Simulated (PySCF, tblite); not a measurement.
# C₆H₁₅BNP: geometry, infrared bands and NMR shifts

What infrared bands and NMR shifts should C₆H₁₅BNP (`CCC/C=C(/C)B(N)P`) show?

Programs: tblite 0.8.0 and PySCF 2.14.0, with density-fitted response routines of our own. Each step states its level of theory. These are calculated values for one molecule in the gas phase, unless marked as measured. Atoms are numbered from 0 throughout.

## 1. The starting structure

24 atoms, charge 0, multiplicity 1; geometry from: force field or distance geometry start.

Bonds of the start (Å): C0–C1 1.50, C1–C2 1.50, C2–C3 1.50, C3–C4 1.32, C4–C5 1.51, C4–B6 1.58, B6–N7 1.54, B6–P8 1.93, C0–H9 1.11, C0–H10 1.12, C0–H11 1.11, C1–H12 1.11, C1–H13 1.13, C2–H14 1.08, C2–H15 1.14, C3–H16 1.10, C5–H17 1.11, C5–H18 1.11, C5–H19 1.09, N7–H20 1.06, N7–H21 1.03, P8–H22 1.42, P8–H23 1.48.

## 2. Geometry optimisation with GFN2-xTB

The job: settings as JSON, then the geometry in Å.

```
{"job": {"kind": "relax", "xc": "GFN2-xTB", "basis": "xTB"}, "charge": 0, "multiplicity": 1}
C      2.622500     0.463600    -0.538300
C      2.500900    -0.505700     0.594900
C      1.106100    -0.697800     1.119400
C      0.147000    -1.193600     0.081500
C     -0.937600    -0.532700    -0.279600
C     -1.830900    -1.133500    -1.331900
B     -1.295500     0.876000     0.336100
N     -2.095900     0.844700     1.652900
P     -1.627000     2.417900    -0.775900
H      3.566100     0.329000    -1.108800
H      1.776500     0.261800    -1.241800
H      2.592000     1.508400    -0.169300
H      3.004500    -1.475700     0.421200
H      3.072300    -0.044400     1.457100
H      1.126400    -1.342700     1.987800
H      0.727500     0.340600     1.393100
H      0.377100    -2.173500    -0.358400
H     -2.510400    -1.828100    -0.794700
H     -2.460300    -0.309200    -1.719500
H     -1.260800    -1.574800    -2.150400
H     -2.747200     0.007800     1.664700
H     -1.461600     0.828500     2.467300
H     -1.353300     2.201700    -2.155100
H     -3.050300     2.751400    -0.544800
```

Command:

```console
> OMP_NUM_THREADS=1 python probes_run.py task.json out
```

This one command runs all jobs of the session in turn.

Output:

```text
step      E/eV     max force
  0    -737.01640    2.644
  1    -737.42573    1.981
  2    -737.70875    1.182
  3    -737.86722    1.105
  4    -737.97020    0.698
  5    -738.01900    0.554
  6    -738.06130    0.703
  7    -738.10589    0.701
  8    -738.13830    0.512
  9    -738.16566    0.427
 10    -738.18981    0.495
 11    -738.22796    0.779
 12    -738.29480    0.994
 13    -738.36453    0.966
 14    -738.46034    0.800
 15    -738.53377    1.345
 16    -738.63261    1.361
 17    -738.70687    0.923
 18    -738.79642    0.942
 19    -738.83570    1.114
 20    -738.93192    0.754
 21    -738.98604    0.455
 22    -739.02384    0.306
 23    -739.03903    0.737
 24    -739.04343    0.626
 25    -739.05950    0.243
 26    -739.06580    0.201
 27    -739.07192    0.140
 28    -739.07551    0.149
 29    -739.07991    0.125
 30    -739.08244    0.118
 31    -739.08451    0.081
 32    -739.08595    0.075
 33    -739.08732    0.063
 34    -739.08821    0.061
 35    -739.08893    0.059
 36    -739.08967    0.063
 37    -739.09055    0.065
 38    -739.09155    0.066
 39    -739.09266    0.075
 40    -739.09376    0.086
 41    -739.09479    0.094
 42    -739.09580    0.091
 43    -739.09692    0.079
 44    -739.09828    0.092
 45    -739.09987    0.087
 46    -739.10168    0.086
 47    -739.10372    0.124
 48    -739.10592    0.139
 49    -739.10808    0.124
 50    -739.10990    0.086
 51    -739.11130    0.061
 52    -739.11245    0.077
 53    -739.11341    0.080
 54    -739.11420    0.071
 55    -739.11485    0.053
 56    -739.11538    0.064
 57    -739.11581    0.055
 58    -739.11616    0.049
 59    -739.11648    0.043
 60    -739.11683    0.054
 61    -739.11729    0.064
 62    -739.11802    0.059
 63    -739.11877    0.068
 64    -739.11942    0.069
 65    -739.12011    0.073
 66    -739.12078    0.059
 67    -739.12148    0.065
 68    -739.12226    0.061
 69    -739.12320    0.060
 70    -739.12429    0.078
 71    -739.12542    0.087
 72    -739.12594    0.115
 73    -739.12713    0.079
 74    -739.12779    0.046
 75    -739.12857    0.047
 76    -739.12906    0.053
 77    -739.12983    0.053
 78    -739.13057    0.060
 79    -739.13145    0.061
 80    -739.13246    0.078
 81    -739.13380    0.111
 82    -739.13527    0.102
 83    -739.13586    0.161
 84    -739.13729    0.072
 85    -739.13805    0.059
 86    -739.13981    0.068
 87    -739.14043    0.060
 88    -739.14133    0.048
 89    -739.14165    0.040
 90    -739.14194    0.030
 91    -739.14221    0.034
 92    -739.14247    0.032
 93    -739.14271    0.034
 94    -739.14296    0.039
 95    -739.14325    0.042
 96    -739.14362    0.051
 97    -739.14409    0.048
 98    -739.14454    0.035
 99    -739.14498    0.041
100    -739.14533    0.038
101    -739.14558    0.038
102    -739.14575    0.036
103    -739.14594    0.031
104    -739.14619    0.030
105    -739.14648    0.031
106    -739.14669    0.028
107    -739.14682    0.024
108    -739.14695    0.025
109    -739.14713    0.035
110    -739.14737    0.034
111    -739.14761    0.029
112    -739.14780    0.030
113    -739.14797    0.027
114    -739.14819    0.027
115    -739.14843    0.032
116    -739.14865    0.030
117    -739.14881    0.031
118    -739.14898    0.030
119    -739.14924    0.028
120    -739.14959    0.034
121    -739.14996    0.034
122    -739.15026    0.036
123    -739.15053    0.036
124    -739.15083    0.039
125    -739.15117    0.036
126    -739.15147    0.038
127    -739.15169    0.027
128    -739.15186    0.039
129    -739.15206    0.039
130    -739.15227    0.035
131    -739.15249    0.028
132    -739.15268    0.033
133    -739.15286    0.032
134    -739.15306    0.033
135    -739.15328    0.031
136    -739.15348    0.030
137    -739.15364    0.026
138    -739.15378    0.024
139    -739.15390    0.023
140    -739.15403    0.029
141    -739.15415    0.025
142    -739.15427    0.022
143    -739.15439    0.025
144    -739.15449    0.024
145    -739.15458    0.018
146    -739.15464    0.015
147    -739.15470    0.018
148    -739.15478    0.020
149    -739.15492    0.026
150    -739.15512    0.035
151    -739.15536    0.036
152    -739.15560    0.033
153    -739.15581    0.028
154    -739.15602    0.030
155    -739.15632    0.041
156    -739.15660    0.038
157    -739.15686    0.036
158    -739.15705    0.027
159    -739.15727    0.028
160    -739.15746    0.030
161    -739.15771    0.037
162    -739.15790    0.025
163    -739.15805    0.022
164    -739.15821    0.024
165    -739.15844    0.031
166    -739.15864    0.029
167    -739.15879    0.028
168    -739.15890    0.021
169    -739.15900    0.022
170    -739.15909    0.019
171    -739.15917    0.017
172    -739.15923    0.017
173    -739.15928    0.015
174    -739.15932    0.015
175    -739.15936    0.014
176    -739.15941    0.015
177    -739.15946    0.019
178    -739.15952    0.017
179    -739.15956    0.014
180    -739.15959    0.014
181    -739.15963    0.014
182    -739.15967    0.017
183    -739.15974    0.019
184    -739.15983    0.021
185    -739.15994    0.024
186    -739.16009    0.021
187    -739.16025    0.023
188    -739.16043    0.029
189    -739.16064    0.027
190    -739.16085    0.026
191    -739.16103    0.029
192    -739.16117    0.031
193    -739.16128    0.033
194    -739.16138    0.025
195    -739.16149    0.023
196    -739.16159    0.025
197    -739.16171    0.029
198    -739.16186    0.028
199    -739.16207    0.030
200    -739.16235    0.029
201    -739.16272    0.042
202    -739.16324    0.058
203    -739.16392    0.060
204    -739.16459    0.073
205    -739.16498    0.058
206    -739.16559    0.071
207    -739.16601    0.053
208    -739.16639    0.030
209    -739.16683    0.031
210    -739.16704    0.028
211    -739.16717    0.021
212    -739.16728    0.019
213    -739.16738    0.020
214    -739.16746    0.019
215    -739.16754    0.017
216    -739.16759    0.015
217    -739.16763    0.014
218    -739.16767    0.011
219    -739.16769    0.013
220    -739.16771    0.013
221    -739.16772    0.008
```

Along the way: (not every step is listed)

```tsv
step	energy from step 0 (eV)	largest force (eV/Å)
0	0.0000	2.6440
1	-0.4093	1.9805
2	-0.6924	1.1816
3	-0.8508	1.1054
4	-0.9538	0.6982
5	-1.0026	0.5539
6	-1.0449	0.7030
7	-1.0895	0.7015
8	-1.1219	0.5120
28	-2.0591	0.1487
48	-2.0895	0.1393
68	-2.1059	0.0615
88	-2.1249	0.0485
108	-2.1305	0.0249
128	-2.1355	0.0385
148	-2.1384	0.0203
168	-2.1425	0.0211
188	-2.1440	0.0289
208	-2.1500	0.0302
216	-2.1512	0.0147
217	-2.1512	0.0140
218	-2.1513	0.0112
219	-2.1513	0.0125
220	-2.1513	0.0130
221	-2.1513	0.0079
```

Distances of close pairs at the start and the end, largest changes first:

```tsv
bond	before (Å)	after (Å)	change (Å)
B6–N7	1.541	1.384	-0.158
P8–H23	1.480	1.387	-0.093
N7–H20	1.061	1.007	-0.053
C2–H15	1.139	1.093	-0.046
C1–H13	1.133	1.092	-0.040
P8–H22	1.423	1.384	-0.039
C0–H10	1.119	1.088	-0.031
C1–C2	1.502	1.531	+0.029
```

The final coordinates are the input of the step that follows.

## 3. Vibrational analysis with GFN2-xTB

The job: settings as JSON, then the geometry in Å.

```
{"job": {"kind": "ir", "xc": "GFN2-xTB", "basis": "xTB"}, "charge": 0, "multiplicity": 1}
C      2.507113     0.603651    -0.740888
C      2.573907    -0.427189     0.377269
C      1.207028    -0.621906     1.038948
C      0.202775    -1.187740     0.086223
C     -0.993621    -0.663912    -0.170193
C     -1.925811    -1.353280    -1.136062
B     -1.541009     0.669900     0.456285
N     -2.661162     0.651058     1.268244
P     -0.688836     2.363546     0.114149
H      3.485039     0.744509    -1.196214
H      1.808340     0.280059    -1.509226
H      2.161002     1.559451    -0.350482
H      2.922520    -1.382031    -0.024803
H      3.293266    -0.101155     1.132008
H      1.319199    -1.307494     1.886012
H      0.849624     0.336024     1.425230
H      0.509607    -2.109413    -0.399021
H     -2.864438    -1.607267    -0.643637
H     -2.163019    -0.689604    -1.967551
H     -1.481547    -2.263801    -1.533676
H     -3.133576    -0.194858     1.542982
H     -3.063519     1.473464     1.688753
H     -0.478202     2.165984    -1.239348
H     -1.856415     3.081767    -0.097445
```

Output:

```text
mode    cm-1     km/mol
  1      26.4      1.98
  2      62.3      0.53
  3      81.4      0.22
  4     114.3      0.91
  5     123.5      0.46
  6     150.3      0.39
  7     159.7      6.91
  8     167.7      2.13
  9     228.2      0.66
 10     247.1      0.05
 11     274.5      0.85
 12     336.2      0.37
 13     377.0      5.86
 14     436.5      4.50
 15     481.0      9.32
 16     500.2      2.48
 17     552.7      7.66
 18     583.8      1.20
 19     614.6    172.75
 20     727.7      8.94
 21     745.2      4.72
 22     776.8      2.86
 23     809.7      7.42
 24     847.7      8.13
 25     900.4      1.70
 26     933.7      2.66
 27     971.0     25.18
 28    1013.7     89.84
 29    1027.8      6.71
 30    1044.1      6.52
 31    1080.5      9.88
 32    1111.4      6.88
 33    1141.0     19.82
 34    1149.4     19.70
 35    1182.2      5.02
 36    1211.4      1.70
 37    1253.9      0.25
 38    1300.7     17.97
 39    1335.6     32.95
 40    1344.0      0.72
 41    1366.8     77.80
 42    1401.1      3.54
 43    1412.6      2.08
 44    1468.0      0.76
 45    1484.5      2.83
 46    1493.3      0.35
 47    1494.2      2.41
 48    1495.7      2.17
 49    1502.7      4.03
 50    1535.4    108.81
 51    1702.1      7.28
 52    2279.0    128.55
 53    2373.2    187.23
 54    2926.3     59.26
 55    2957.6     13.74
 56    2970.8     51.59
 57    2976.0     59.11
 58    2989.6     38.61
 59    3004.9     27.00
 60    3007.9     70.51
 61    3019.3      6.84
 62    3020.4    126.82
 63    3030.0     67.98
 64    3035.1     29.40
 65    3465.8      0.98
 66    3498.3      1.20
```

The strongest bands and the atoms that carry them (share of the mass-weighted mode):

```tsv
cm⁻¹	km/mol	atoms
615	172.8	H20 46 %, H21 30 %, N7 20 %
1014	89.8	B6 29 %, H19 16 %
1367	77.8	B6 42 %, H16 11 %, N7 11 %
1535	108.8	H21 39 %, H20 39 %, N7 18 %
2279	128.6	H23 65 %, H22 32 %
2373	187.2	H22 65 %, H23 32 %
3008	70.5	H16 69 %, H18 11 %
3020	126.8	H19 59 %, H11 27 %
```

## 4. Nuclear shieldings: PBE0/pcSseg-1

The job, as its differences from that of step 3:

```diff
@@ -1,2 +1,2 @@
-{"job": {"kind": "ir", "xc": "GFN2-xTB", "basis": "xTB"}, "charge": 0, "multiplicity": 1}
+{"job": {"kind": "nmr", "xc": "PBE0", "basis": "pcSseg-1"}, "charge": 0, "multiplicity": 1}
 C      2.507113     0.603651    -0.740888
```

With the program's defaults for keys left out, this is: GIAO PBE0/pcSseg-1 NMR shielding, non-relativistic, gas phase.

Output:

```text
coarse grid: 19592 points
cycle   1  E = -657.9543772501  dE =  8.574e-01  |g| = 5.367e-01  |ddm| = 4.227e+00
cycle   2  E = -657.9393152840  dE =  1.506e-02  |g| = 6.056e-01  |ddm| = 1.125e+00
cycle   3  E = -658.0321528938  dE = -9.284e-02  |g| = 5.599e-02  |ddm| = 6.547e-01
cycle   4  E = -658.0326953733  dE = -5.425e-04  |g| = 3.522e-02  |ddm| = 9.495e-02
cycle   5  E = -658.0329740940  dE = -2.787e-04  |g| = 9.787e-03  |ddm| = 3.637e-02
cycle   6  E = -658.0329960419  dE = -2.195e-05  |g| = 3.572e-03  |ddm| = 1.293e-02
cycle   7  E = -658.0329989328  dE = -2.891e-06  |g| = 8.568e-04  |ddm| = 3.490e-03
final grid: 181960 points
cycle   8  E = -658.0834934196  dE = -5.902e-05  |g| = 1.031e-02  |ddm| = 4.729e-02
cycle   9  E = -658.0834822044  dE =  1.122e-05  |g| = 1.236e-02  |ddm| = 2.159e-02
cycle  10  E = -658.0835208259  dE = -3.862e-05  |g| = 1.060e-03  |ddm| = 1.220e-02
cycle  11  E = -658.0835210634  dE = -2.375e-07  |g| = 3.854e-04  |ddm| = 1.175e-03
cycle  12  E = -658.0835210981  dE = -3.475e-08  |g| = 1.113e-04  |ddm| = 4.545e-04
cycle  13  E = -658.0835211008  dE = -2.689e-09  |g| = 4.053e-05  |ddm| = 1.170e-04
cycle  14  E = -658.0835211012  dE = -3.711e-10  |g| = 8.305e-06  |ddm| = 4.242e-05
converged SCF energy = -658.0835211012

GIAO shielding tensors (ppm)
atom      isotropic    diamagn.    paramagn.     s11        s22        s33       span
  0 C      170.532     249.390     -78.858    160.256    171.645    179.693     19.437
  1 C      161.249     248.841     -87.592    155.684    158.776    169.286     13.602
  2 C      148.355     250.071    -101.716    137.890    146.563    160.610     22.720
  3 C       42.605     259.139    -216.534    -60.471     59.184    129.101    189.572
  4 C       39.913     261.105    -221.192    -70.380     34.862    155.257    225.637
  5 C      160.951     247.424     -86.473    141.361    156.339    185.151     43.791
  6 B       53.045     198.453    -145.408     12.175     28.157    118.804    106.629
  7 N      151.559     316.152    -164.593     56.008    190.635    208.032    152.024
  8 P      566.733     968.969    -402.236    491.924    584.648    623.627    131.704
  9 H       30.713      28.523       2.190     25.919     28.045     38.175     12.255
 10 H       30.755      32.885      -2.131     27.142     30.660     34.463      7.321
 11 H       30.708      31.397      -0.688     25.777     29.802     36.547     10.770
 12 H       30.474      31.151      -0.676     26.232     28.555     36.636     10.404
 13 H       30.217      29.861       0.356     25.677     28.103     36.869     11.192
 14 H       29.418      31.717      -2.298     24.590     28.306     35.359     10.770
 15 H       29.502      34.104      -4.602     26.295     28.621     33.589      7.294
 16 H       26.031      35.919      -9.888     22.904     26.038     29.151      6.247
 17 H       29.939      29.808       0.130     25.243     29.128     35.444     10.201
 18 H       29.715      30.061      -0.346     25.933     28.486     34.724      8.791
 19 H       30.035      30.976      -0.941     26.324     29.065     34.715      8.392
 20 H       27.529      31.760      -4.230     22.564     25.054     34.970     12.407
 21 H       27.471      30.458      -2.988     22.270     25.902     34.239     11.969
 22 H       30.145      31.751      -1.606     25.504     29.226     35.706     10.201
 23 H       30.045      31.030      -0.985     24.754     27.309     38.072     13.319
```

Wall time 96 s (1 thread of Arm Neoverse N1, shared host); peak memory 1.1 GiB.

Shifts follow as δ = σ(reference) − σ, with reference shieldings (ppm) from runs at the same level and on the same kind of geometry: ¹H TMS 31.72, ¹³C TMS 186.9, ¹⁵N NH3 267.7, ³¹P H3PO4 318.4, ¹¹B BF3·OEt2 100.1. The references are single molecules in the gas phase, so shifts against H2O, NH3, PH3, H3PO4 or CFCl3 are not on the usual liquid scales and can be off by tens of ppm. Atoms listed in one row are averaged.

```tsv
atoms	environment	σ (ppm)	δ (ppm)	δ scaled to CDCl3
C4	fully substituted alkene carbon	39.9	147.0	141.6
C3	alkene CH	42.6	144.3	138.9
C2	allylic sp3 CH2	148.4	38.6	35.7
C5	allylic methyl carbon	161.0	26.0	23.4
C1	sp3 CH2	161.2	25.7	23.1
C0	methyl carbon	170.5	16.4	14.1
H16	hydrogen on an alkene CH	26.03	5.69	5.47
H20, H21	hydrogen on a nitrogen bonded to B	27.50	4.22	–
H14, H15	hydrogen on an allylic sp3 CH2	29.46	2.26	2.23
H17, H18, H19	hydrogen on an allylic methyl carbon	29.90	1.82	1.82
H22, H23	hydrogen on a phosphorus bonded to B	30.10	1.62	–
H12, H13	hydrogen on an sp3 CH2	30.35	1.37	1.40
H9, H10, H11	hydrogen on a methyl carbon	30.73	0.99	1.04
B6	boron bonded to C, N, P	53.0	47.0	–
N7	nitrogen bonded to B, 2 H	151.6	116.2	–
P8	phosphorus bonded to B, 2 H	566.7	-248.4	–
```

The scaled column applies a straight-line fit of computed shieldings to shifts measured in CDCl3 (root-mean-square error 0.16 ppm for H, 1.9 ppm for C).

The run also stored atomic charges by several schemes (e):

```tsv
atoms	Mulliken	IAO	Hirshfeld	ESP fit
C0	-0.29	-0.42	-0.12	-0.12
C1	-0.27	-0.24	-0.07	0.07
C2	-0.20	-0.26	-0.07	-0.09
C3	-0.13	-0.14	-0.05	-0.22
C4	-0.41	-0.12	-0.07	-0.01
C5	-0.18	-0.41	-0.12	-0.53
B6	0.30	0.07	0.12	0.50
N7	-0.42	-0.52	-0.23	-1.01
P8	-0.13	0.04	0.00	-0.39
```

Mayer bond orders: C0–C1 1.05, C1–C2 1.04, C2–C3 1.04, C3–C4 1.89, C4–C5 1.07, C4–B6 0.89, B6–N7 1.39, B6–P8 1.06.

## 5. Outcome

| quantity | value |
| --- | --- |
| strongest single infrared mode (GFN2-xTB) | 2373 cm⁻¹, 187 km/mol |
| zero-point energy (GFN2-xTB) | 126.3 kcal/mol |
| ¹³C shifts against TMS (PBE0/pcSseg-1) | 147.0, 144.3, 38.6, 26.0, 25.7, 16.4 ppm |
| ¹H shifts against TMS (PBE0/pcSseg-1, means over atoms taken as alike) | 5.69, 4.22, 2.26, 1.82, 1.62, 1.37, 0.99 ppm |
| ¹¹B shifts against BF3·OEt2 (PBE0/pcSseg-1) | 47.0 ppm |
| ¹⁵N shifts against NH3 (PBE0/pcSseg-1) | 116.2 ppm |
| ³¹P shifts against H3PO4 (PBE0/pcSseg-1) | -248.4 ppm |

What this shows: The optimisation took 221 steps and gained 2.151 eV; among the close pairs (by a distance rule), B6–N7 changed most, from 1.541 to 1.384 Å. No mode is imaginary among the 66: a minimum at this level. The strongest single mode, at 2373 cm⁻¹, moves mainly H22. GFN2-xTB is a fitted tight-binding method: band positions and strengths are rough. Its intensities can rank the bands wrongly. At PBE0/pcSseg-1: The largest span, 226 ppm, is at C4, where the paramagnetic term is -221 ppm.
